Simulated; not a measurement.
# MgRuO: what a guessed cell relaxes into

Aim: relax a trial structure of MgRuO and see where it ends.

Method: DFT PBE, scalar-relativistic, plane waves, PAW.

**1. The system as given**

It takes space group Cmmm (No. 65, orthorhombic). The conventional cell has a = 4.026 Å, b = 4.430 Å, c = 4.998 Å, α = 90.00°, β = 90.00°, γ = 90.00°. Around Mg (site symmetry mmm) lie 4 Ru at 2.01 to 2.22 Å and 2 O at 2.50 Å. Ru (site symmetry mmm) has 4 Mg at 2.01 to 2.22 Å in its first shell of neighbours. O (site symmetry mmm) is surrounded by 2 Mg at 2.50 Å.

Structure file:

```cif
data_structure
_symmetry_space_group_name_H-M 'P 1'
_symmetry_Int_Tables_number 1
_cell_length_a 2.9932
_cell_length_b 2.9932
_cell_length_c 4.9985
_cell_angle_alpha 90.000
_cell_angle_beta 90.000
_cell_angle_gamma 95.472
_cell_volume 44.58
loop_
_atom_site_label
_atom_site_type_symbol
_atom_site_fract_x
_atom_site_fract_y
_atom_site_fract_z
_atom_site_occupancy
Mg1 Mg 0.00000 0.00000 0.00000 1
Ru1 Ru 0.50000 0.50000 0.00000 1
O1 O 0.00000 0.00000 0.50000 1
```

Recipe of the guess: random cell by space group and Wyckoff sites (Cmmm, No. 65). Its size is a rough estimate.

**2. The guess as it stands, on a coarse mesh**

Contents of input.yaml:

```yaml
crystal:
  lattice:
    - [2.01309597, -2.21514334, 0.0]
    - [2.01309597, 2.21514334, 0.0]
    - [0.0, 0.0, 4.99849675]
  atoms:
    - { symbol: Mg, position: [0.0, 0.0, 0.0] }
    - { symbol: Ru, position: [0.5, 0.5, 0.0], spin: 1.0 }
    - { symbol: O, position: [0.0, 0.0, 0.5] }
basis:
  ecutwfc: 420
kpoints:
  mp_grid: { grid: [6, 6, 4] }
hamiltonian:
  xc: pbe
scf:
  occupations: { method: gaussian, width: 0.1 }
  lower_state_search: "off"
output:
  forces: true
  stress: true
  eigenvalues: true
  populations: true
magnetization:
  spin_polarized: true
```

Launch:

```
$ dft run input.yaml --threads 1 --pin off --max-ram 2560MiB --backend cpu --events-out ev --progress --plain --runs-dir out
```

Standard output (excerpt; [...] marks lines left out):

```text
[...]
SCF converged after 28 iterations
Magnetization: 1.6097 μB (16.8049 up, 15.1951 down)
Absolute magnetization: 1.7338 μB (∫|ρ↑−ρ↓|, with the PAW one-centre terms)
Spin contamination: 0.0385 ħ² per cell (⟨S²⟩ above its minimum at these occupations)
Per-site moments (μB) at R_I (Å): [(-0.007713239507551122, 0.830402087625), (0.5263383214568799, 0.830402087625), (0.9213200189054384, 1.0309399546875)]
Free energy (F): -8359.334697 eV
[...]
E sigma→0 (E₀):  -8359.327886 eV
Entropy (-TS):   -0.013622 eV (-4.541 meV/atom)
Fermi energy:    8.983848 eV
[...]
--- Forces (eV/Å), atoms counted from 1 ---
  atom   1  Mg     0.00000000     0.00000000     0.00000000
  atom   2  Ru    -0.00000000     0.00000000     0.00000000
  atom   3  O      0.00000000     0.00000000     0.00000000
[...]
--- Stress (GPa, compression-positive) ---
      101.226861       0.000000       0.000000
        0.000000      51.727008       0.000000
        0.000000       0.000000     -28.500395
  P = ⅓ Tr σ = 41.4845 GPa (414.845 kbar)
--- Band table (eV; the first three rows and the last of 78) ---
[... band rows left out ...]
[...]
--- Löwdin populations: 3 sites ---
  site symbol       q [e]    m [muB]
     0     Mg      8.5809    -0.0333
     1     Ru     16.6474     0.7159
     2      O      6.5643     0.9613
  spilling = 0.006483 (of n_electrons = 32.000000)
```

Wall time 20 s (1 thread of Intel Xeon at 2.50GHz (Skylake/Cascade Lake), shared host); peak memory 0.37 GiB.

Site by site:

```tsv
atom	moment in the atom's sphere (μB)	Löwdin electrons
Mg1	-0.01	8.58
Ru2	0.53	16.65
O3	0.92	6.56
```

The Löwdin counts miss 0.21 of the 32 electrons, which the atomic orbitals do not span, so they are no charges.

Read-out: pressure 41.5 GPa, largest force 0.00 eV/Å, gap on this mesh none (metal). A guess like this is first relaxed loosely on the coarse mesh.

[end of part 1 of 4]
